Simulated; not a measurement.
# GeBr2: further runs on a relaxed guess, part 3 of 3

Aim: for this structure of GeBr2, compute bands, density of states and charges, tighten the relaxation and compute its phonons.

DFT PBE, scalar-relativistic, plane waves, PAW. Earlier steps stand in the parts before.

**6. Zone-centre modes**

Contents of input.yaml:

```yaml
crystal:
  lattice:
    - [8.5132375823, 0.0018951466, 0.0]
    - [-0.0015679508, 7.0761264973, 0.0]
    - [0.0, 0.0, 30.217114]
  atoms:
    - { symbol: Ge, position: [0.0032732276, 0.020042103, 0.2623791081] }
    - { symbol: Ge, position: [0.5033015634, -0.0200042514, 0.2671466632] }
    - { symbol: Ge, position: [0.2466935643, 0.5200060772, 0.2623523893] }
    - { symbol: Ge, position: [0.7467275374, 0.4799500471, 0.2671222837] }
    - { symbol: Br, position: [0.2235159572, 0.1836634313, 0.2135035447] }
    - { symbol: Br, position: [0.7805049311, 0.1472700002, 0.2106870437] }
    - { symbol: Br, position: [-0.0305038644, 0.3527385152, 0.3188160776] }
    - { symbol: Br, position: [0.5264863896, 0.3163355796, 0.3159976846] }
    - { symbol: Br, position: [0.2804944588, 0.852846141, 0.3188230282] }
    - { symbol: Br, position: [0.7235474646, 0.8163940289, 0.3159993015] }
    - { symbol: Br, position: [0.4695044195, 0.647148211, 0.210677761] }
    - { symbol: Br, position: [1.026454351, 0.683611117, 0.2135021143] }
  periodic: [true, true, false]
basis:
  ecutwfc: 420
kpoints:
  mp_grid: { grid: [4, 4, 1] }
hamiltonian:
  xc: pbe
scf:
  occupations: { method: fixed }
output:
  eigenvalues: true
phonons:
  method: dfpt
```

On the command line:

```bash
> dft run input.yaml --threads 4 --pin off --max-ram 8192MiB --backend cpu --events-out ev --progress --plain --runs-dir out
```

The log of the run:

```text
Warning: the atoms were moved onto the symmetric positions of the space group found under crystal.symmetry.tolerance 1.0e-5 (fractional; no operation is sought that the atoms, as they stand in a round, miss by more than twice it, and no atom is moved by as much as it), and the run uses the moved positions. Before a round's move an operation carried an atom to 8.40e-5 Å from where it should land, the largest such distance. Atom 5 (counting from 0) moved farthest, by 4.24e-5 Å; the longest move in fractions of the cell, of whichever atom, is 0.44 of the tolerance, in 1 round. To run the atoms as typed, lower crystal.symmetry.tolerance until the operations that they miss are no longer found, or set crystal.symmetry.detect: false (a key that needs symmetry detection or time reversal refuses this as the deck is read). The positions used, in the order of the run's atom list: position: [0.0032728451000000086, 0.020046027949999996, 0.262378995525]; position: [0.5033039995499999, -0.02000516430000004, 0.267147720275]; position: [0.24669600045, 0.5200051643, 0.26235344637499997]; position: [0.7467271549, 0.47995397205, 0.26712217112500003]; position: [0.22351478379999998, 0.18366392585, 0.213503513375]; position: [0.7805043977499999, 0.1472657425, 0.21068606637499998]; position: [-0.030504397750000002, 0.3527342575, 0.318815100275]; position: [0.5264852162, 0.31633607415, 0.315997653275]; position: [0.28049501965, 0.852848965, 0.318823216925]; position: [0.7235465568, 0.81639145595, 0.315999176925]; position: [0.46950498035, 0.6471510349999999, 0.21067794972499998]; position: [1.0264534431999999, 0.6836085440499999, 0.213501989725];
Warning: crystal.symmetry: narrowed to the stabiliser of the run's FFT grids — unitary ops 2 → 1. A phonons.method: dfpt run fills in the rows of the dynamical matrix that it does not solve by its symmetry operations, which is exact only for operations that map its FFT grids onto themselves: filled in by any other, the frequencies could depend on the order in which like atoms are typed, or, by more than the grids' own error, on where the crystal sits among the grids' points. Excluded: 1 operation. The run can therefore solve more perturbations, solve them on more k-points, or both, and cost more. What has been solved is averaged at the end over the group as it would stand without this narrowing, so modes that an excluded operation of that group ties stay degenerate at the zone centre, at a listed wavevector and on phonons.qmesh. The frequencies solved at two wavevectors that only an excluded operation relates can part slightly; on phonons.qmesh the dispersion is of the mean of their matrices. Only the identity is left: no response is filled in by a spatial operation; time reversal, which moves no point of a grid, still pairs q with -q. The dense grid has 60×48×216 points. For the translation: 1 operation, by (0.75, 0.5, 0.52950117) in fractions of the vectors along which the grid is laid, which is no whole number of grid spacings to 0.0001 of a spacing. Where that is a fraction whose denominator has no prime factor over 5 and divides a length that a grid can have (4096 at the most), another basis.ecutrho_ratio of 4 or more, another basis.ecutwfc, or accuracy: high, or medium where the input is at high, can give a grid that fits it (a half needs an even number of points, a quarter a multiple of four); the run can then solve fewer perturbations, or solve them on fewer k-points, but it stands on another grid, and a grid that fits is not thereby better converged. Where it is not, no grid fits. A small offset from such a fraction is changed by typing the atoms to more digits, or about another origin; another origin leaves a centring's translation as it is, and the part of a screw's or a glide's along its axis or plane. phonons.method: fd is no sure way round: it reduces its displacements by the same operations, its group is not narrowed and it draws no notice of that. dft run --dry-run shows the grid and draws this notice; the count of symmetry operations that it prints for the crystal is that of the run's own SCF. More: phonons.method in the input reference, under Limitations
Warning: RAYON_NUM_THREADS=4 ignored (pool sized by the plan → 4); use --threads N
Engine: dft, aarch64-unknown-linux-gnu
Pseudopotentials: kind: paw
Pseudopotential: Ge, paw, valence charge 14, recommended cutoff 420 eV (normal), Ge.paw
Pseudopotential: Br, paw, valence charge 7, recommended cutoff 420 eV (normal), Br.paw
Functional definition: PBE
  parameter kappa = 0.804
  parameter beta = 0.06672455060314922
  exchange = pbe_x(kappa = kappa, mu = beta*pi^2/3)
  correlation = pbe_c(beta = beta)
Crystal: 12 atoms, lattice volume = 1820.302 Å³
Basis set: ecut = 420 eV, 35599 PW (Γ), exchange–correlation on 120×96×432 points (8 copies of the dense FFT grid, shifted against one another)
Bands: 68, of which v1, the nominal top of the filled ones, is band 56 counted from 1 (55 counted from 0)
Symmetry: 2 space group operations
k-points: 10 of 16 (irreducible under 1 space group operation, time reversal used)
Non-local potential: Ge, projectors of the file, l = 0: 2, l = 1: 2, l = 2: 3, l = 3: 1
Non-local potential: Br, projectors of the file, l = 0: 2, l = 1: 2, l = 2: 2
PAW form: soft (Blöchl's): semilocal exchange-correlation on the pseudo side does not see the compensation charge
PAW one-centre angular grid: Ge, 590 points (default); XC on 64 Gauss nodes
PAW one-centre angular grid: Br, 110 points (default); XC on 64 Gauss nodes
Initial density: superposition of atomic densities (neutral atoms: chi_scale 0, normalization atom), corrected by the library's trained network
Initial wavefunctions: pseudopotential atomic-orbital guess
Functional: x = pbe(κ = 0.804, μ = 0.2195149727645171), c = pbe(β = 0.06672455060314922)
SCF iter   1: F=—  HF=-39452.385990 eV  |F-HF|=—  |Δ(HF+E_count)|=         —  Δρ=4.90e-4  dr2=6.53e-3  ethr=1.77e-3  ⟨swp⟩=6.0  Hψ=2694  notcnv=0  defer=87
preconditioner: auto → Resta (q_TF=auto, 1.714 Å⁻¹)  ε∞=1.7  [insulator: Δε(μ)=2.528 eV  Ē_g=9.019 eV  n_scr=146 (ndim 8)  ℏωp=7.4 eV  f_vac=0.769  ε∞_Penn≈1.7  vacuum switching on, ρ_ref=5.9e-3 e/Å³]
SCF iter   2: F=—  HF=-39452.384180 eV  |F-HF|=—  |Δ(HF+E_count)|=   1.81e-3  Δρ=2.24e-4  dr2=1.06e-3  ethr=5.83e-6  ⟨swp⟩=4.1  Hψ=1837  notcnv=0  defer=100
SCF iter   3: F=—  HF=-39452.385126 eV  |F-HF|=—  |Δ(HF+E_count)|=   9.46e-4  Δρ=9.10e-5  dr2=1.89e-4  ethr=9.49e-7  ⟨swp⟩=2.5  Hψ=1244  notcnv=0  defer=100
SCF iter   4: F=—  HF=-39452.385350 eV  |F-HF|=—  |Δ(HF+E_count)|=   2.24e-4  Δρ=2.51e-5  dr2=1.57e-5  ethr=1.69e-7  ⟨swp⟩=3.4  Hψ=1412  notcnv=0  defer=100
SCF iter   5: F=—  HF=-39452.385366 eV  |F-HF|=—  |Δ(HF+E_count)|=   1.56e-5  Δρ=8.77e-6  dr2=2.14e-6  ethr=1.40e-8  ⟨swp⟩=2.1  Hψ=986  notcnv=0  defer=100
SCF iter   6: F=—  HF=-39452.385542 eV  |F-HF|=—  |Δ(HF+E_count)|=   1.76e-4  Δρ=3.65e-6  dr2=2.01e-7  ethr=1.91e-9  ⟨swp⟩=2.6  Hψ=1252  notcnv=0  defer=100
SCF iter   7: F=—  HF=-39452.385543 eV  |F-HF|=—  |Δ(HF+E_count)|=   9.32e-7  Δρ=6.34e-7  dr2=6.94e-9  ethr=1.79e-10  ⟨swp⟩=2.8  Hψ=1312  notcnv=0  defer=100
SCF iter   8: F=—  HF=-39452.385543 eV  |F-HF|=—  |Δ(HF+E_count)|=   8.34e-8  Δρ=2.35e-7  dr2=9.78e-10  ethr=6.20e-12  ⟨swp⟩=3.1  Hψ=1195  notcnv=0  defer=100
SCF iter   9: F=—  HF=-39452.385543 eV  |F-HF|=—  |Δ(HF+E_count)|=   7.66e-9  Δρ=7.17e-8  dr2=1.65e-10  ethr=1.00e-12  ⟨swp⟩=3.0  Hψ=1274  notcnv=0  defer=100
SCF iter  10: F=-39452.385543 eV  HF=-39452.385543 eV  |F-HF|=6.55e-10  |Δ(HF+E_count)|=  2.91e-10  Δρ=1.60e-8  dr2=7.14e-12  ethr=1.00e-12  ⟨swp⟩=22.5  Hψ=5435  notcnv=0
SCF 1 converged in 10 iterations: F = -39452.385543 eV  dr2 = 7.14e-12
DFPT response loops at Γ: preconditioner auto → none (the input reference at scf.mixing.eps_inf says where Resta's filter doesn't serve); β = 0.50; Broyden in place of MSR1
the run's response loops start from zero, take more passes and end by a threshold: the memory limit or budget leaves too little room for the subspace of the ground state's own states beside the solves, or none could be made (phonons.method)
Step cancelled. What follows is not a result of the run: it is the report of the last solve that finished, which converged after 10 SCF iterations.
Free energy (F): -39452.385543 eV
Harris-Foulkes:  -39452.385543 eV  (|F-HF|=6.55e-10)
Internal energy: -39452.385543 eV  (E = F + TS)
E sigma→0 (E₀):  -39452.385543 eV
Fermi energy:    -6.641931 eV
--- Per-component energies (eV) ---
  E_band       = -2055.412545
  E_kinetic    = 1491.063096
  E_local      = -128002.839944  (includes V_loc(G=0)·N_el)
  E_nonlocal   = 2209.815306
  E_hartree    = 62305.528510
  E_xc         = -2409.131187
  E_vxc        = -1073.455109  (∫ρ·V_xc dr)
  E_paw        = -26024.087597  (= ΣΔE_a)
  E_vpaw       = -1291.054160  (= ΣTr[D̂ρ^β])
  E_aug_tail   = 0.001170  (compensation charges beyond the density's cutoff)
  E_ewald      = 50977.265102
  E_smearing   = -0.000000  (= −TS)
  E_closure    = -0.000000  (closes the sum)
  Σ components = -39452.385543   (vs F -39452.385543, Δ=0.00e0)
--- Band table (eV; the first three rows and the last of 10) ---
  k-point 0: bands = ["-30.5266", "-30.5239", "-30.5226", "-30.5226", "-30.5192", "-30.5187", "-30.5183", "-30.5170", "-30.5089", "-30.5085", "-30.5081", "-30.5078", "-30.5074", "-30.5064", "-30.5059", "-30.5056", "-30.4985", "-30.4980", "-30.4969", "-30.4969", "-20.8826", "-20.5151", "-20.4032", "-20.3029", "-20.2482", "-20.2476", "-20.1984", "-20.1875", "-13.7318", "-13.7102", "-13.6014", "-13.1024", "-10.2789", "-9.7758", "-9.7690", "-9.6372", "-9.5052", "-9.3274", "-8.9661", "-8.9060", "-8.6683", "-8.4175", "-8.3961", "-8.2597", "-8.0286", "-7.9670", "-7.8346", "-7.8003", "-7.7877", "-7.7743", "-7.6745", "-7.5886", "-7.2376", "-7.1527", "-6.8000", "-6.6795", "-4.1250", "-3.1476", "-3.0427", "-2.9660", "-2.7152", "-2.5945", "-2.3125", "-2.2935", "-2.2875", "-1.9763", "-1.9527", "-1.8918"]
  k-point 1: bands = ["-30.5260", "-30.5240", "-30.5231", "-30.5229", "-30.5190", "-30.5187", "-30.5183", "-30.5172", "-30.5089", "-30.5086", "-30.5080", "-30.5075", "-30.5071", "-30.5064", "-30.5061", "-30.5057", "-30.4985", "-30.4981", "-30.4969", "-30.4968", "-20.8207", "-20.4760", "-20.4703", "-20.3448", "-20.2749", "-20.2701", "-20.1737", "-20.1701", "-13.7304", "-13.6401", "-13.5938", "-13.1630", "-10.0742", "-10.0295", "-9.9737", "-9.2953", "-9.2787", "-9.1999", "-8.9950", "-8.9211", "-8.6547", "-8.5399", "-8.4338", "-8.2914", "-8.0656", "-8.0488", "-7.9634", "-7.9249", "-7.8206", "-7.7881", "-7.6775", "-7.5935", "-7.1039", "-6.9801", "-6.9368", "-6.7720", "-3.6965", "-3.2280", "-3.1120", "-2.8898", "-2.8377", "-2.7822", "-2.4002", "-2.3204", "-2.2642", "-2.0330", "-1.8910", "-1.8504"]
  k-point 2: bands = ["-30.5248", "-30.5246", "-30.5236", "-30.5234", "-30.5187", "-30.5187", "-30.5179", "-30.5178", "-30.5089", "-30.5086", "-30.5075", "-30.5075", "-30.5071", "-30.5065", "-30.5060", "-30.5058", "-30.4984", "-30.4982", "-30.4969", "-30.4968", "-20.6591", "-20.6582", "-20.3817", "-20.3816", "-20.3088", "-20.3084", "-20.1592", "-20.1585", "-13.7034", "-13.7032", "-13.3506", "-13.3502", "-10.1314", "-10.1314", "-9.5195", "-9.5187", "-9.0230", "-9.0229", "-8.8982", "-8.8977", "-8.8163", "-8.8162", "-8.5152", "-8.5139", "-7.9995", "-7.9984", "-7.9245", "-7.9244", "-7.8067", "-7.8067", "-7.6345", "-7.6345", "-7.1903", "-7.1901", "-6.7640", "-6.7634", "-3.3823", "-3.3815", "-3.1912", "-3.1911", "-2.5212", "-2.5207", "-2.4639", "-2.4628", "-2.2246", "-2.2245", "-1.8400", "-1.8400"]
  k-point 9: bands = ["-30.5246", "-30.5242", "-30.5239", "-30.5235", "-30.5187", "-30.5186", "-30.5180", "-30.5179", "-30.5087", "-30.5080", "-30.5079", "-30.5076", "-30.5069", "-30.5066", "-30.5063", "-30.5062", "-30.4981", "-30.4978", "-30.4973", "-30.4971", "-20.5840", "-20.5828", "-20.5133", "-20.5129", "-20.2328", "-20.2323", "-20.1836", "-20.1825", "-13.5626", "-13.5617", "-13.4639", "-13.4637", "-9.7654", "-9.7647", "-9.6814", "-9.6803", "-9.4369", "-9.4361", "-9.0615", "-9.0613", "-8.6255", "-8.6252", "-8.5467", "-8.5458", "-8.1112", "-8.1100", "-8.0040", "-8.0033", "-7.7704", "-7.7700", "-7.6740", "-7.6735", "-6.8147", "-6.8143", "-6.7651", "-6.7649", "-3.0722", "-3.0713", "-2.9479", "-2.9467", "-2.5935", "-2.5927", "-2.5561", "-2.5558", "-2.2871", "-2.2867", "-2.0195", "-2.0188"]
End of that report.
Error: SIGTERM received: cancelled by the caller after 25 completed zone-centre DFPT responses
```

Wall time 32 min (4 threads of Arm Neoverse V2, shared host).

Time ran out before the run ended; nothing from it is used below.

**7. Results**

This closing draws on all 3 parts.

| quantity | value |
| --- | --- |
| gap | 2.51 eV, indirect on the path |

**Reading.** It has a gap of 2.51 eV, with the valence top between Y and Γ and the conduction bottom at Γ on the path. Of the projected weight, the top eV of the valence band is Br 4p (80 %), and the lowest eV of the conduction band Ge 4p (75 %).
